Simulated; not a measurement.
# Co3O4: the cost of one run

Method: DFT PBE+U (U_eff = 3.3 eV on Co 3d), scalar-relativistic, plane waves, PAW.

The COD entry's cell or inner coordinates are ideal or old and differ from later refinements, so a difference from it is no clean test against experiment.

**1. The structure to begin with**

The structure is cubic, space group Fd-3m (No. 227). The conventional cell has a = 8.065 Å, b = 8.065 Å, c = 8.065 Å, α = 90.00°, β = 90.00°, γ = 90.00°. Co (site symmetry -3m) has 6 O at 1.92 Å as nearest neighbours. Co (site symmetry -43m) is surrounded by 4 O at 1.93 Å. Around O (site symmetry 3m) lie 4 Co at 1.92 to 1.93 Å.

As a file:

```
CELL_PARAMETERS angstrom
0.00000 4.03250 4.03250
4.03250 0.00000 4.03250
4.03250 4.03250 0.00000
ATOMIC_POSITIONS crystal
Co 0.62500 0.62500 0.62500
Co 0.12500 0.62500 0.62500
Co 0.62500 0.62500 0.12500
Co 0.62500 0.12500 0.62500
Co 0.00000 0.00000 0.00000
Co 0.25000 0.25000 0.25000
O 0.38800 0.38800 0.38800
O 0.41400 0.86200 0.86200
O 0.38800 0.38800 0.83600
O 0.86200 0.41400 0.86200
O 0.83600 0.38800 0.38800
O 0.86200 0.86200 0.86200
O 0.38800 0.83600 0.38800
O 0.86200 0.86200 0.41400
```

The moments start at Co 4.00 μB.

**2. A coarse mesh, to find the state of the open shells**

File input.yaml:

```yaml
crystal:
  lattice:
    - [0.0, 4.0325, 4.0325]
    - [4.0325, 0.0, 4.0325]
    - [4.0325, 4.0325, 0.0]
  atoms:
    - { symbol: Co, position: [0.625, 0.625, 0.625], spin: 4.0 }
    - { symbol: Co, position: [0.125, 0.625, 0.625], spin: 4.0 }
    - { symbol: Co, position: [0.625, 0.625, 0.125], spin: 4.0 }
    - { symbol: Co, position: [0.625, 0.125, 0.625], spin: 4.0 }
    - { symbol: Co, position: [0.0, 0.0, 0.0], spin: 4.0 }
    - { symbol: Co, position: [0.25, 0.25, 0.25], spin: 4.0 }
    - { symbol: O, position: [0.388, 0.388, 0.388] }
    - { symbol: O, position: [0.414, 0.862, 0.862] }
    - { symbol: O, position: [0.388, 0.388, 0.836] }
    - { symbol: O, position: [0.862, 0.414, 0.862] }
    - { symbol: O, position: [0.836, 0.388, 0.388] }
    - { symbol: O, position: [0.862, 0.862, 0.862] }
    - { symbol: O, position: [0.388, 0.836, 0.388] }
    - { symbol: O, position: [0.862, 0.862, 0.414] }
basis:
  ecutwfc: 420
  ecutrho_ratio: 4
kpoints:
  mp_grid: { grid: [3, 3, 3] }
hamiltonian:
  xc: pbe
  hubbard: { sites: [{ species: Co, l: d, u_eff: 3.3 }] }
scf:
  occupations: { method: gaussian, width: 0.05 }
output:
  forces: true
  stress: true
  eigenvalues: true
  populations: true
  hubbard: { sites: [{ species: Co, l: d }] }
magnetization:
  spin_polarized: true
```

Command:

```sh
dft run input.yaml --threads 8 --pin off --max-ram 22528MiB --backend cpu --events-out ev --progress --plain --runs-dir out
```

What time and memory should one allow on 8 threads of Intel Xeon at 2.70GHz, shared host?

About 5.7 min, with a peak of 2 GiB.
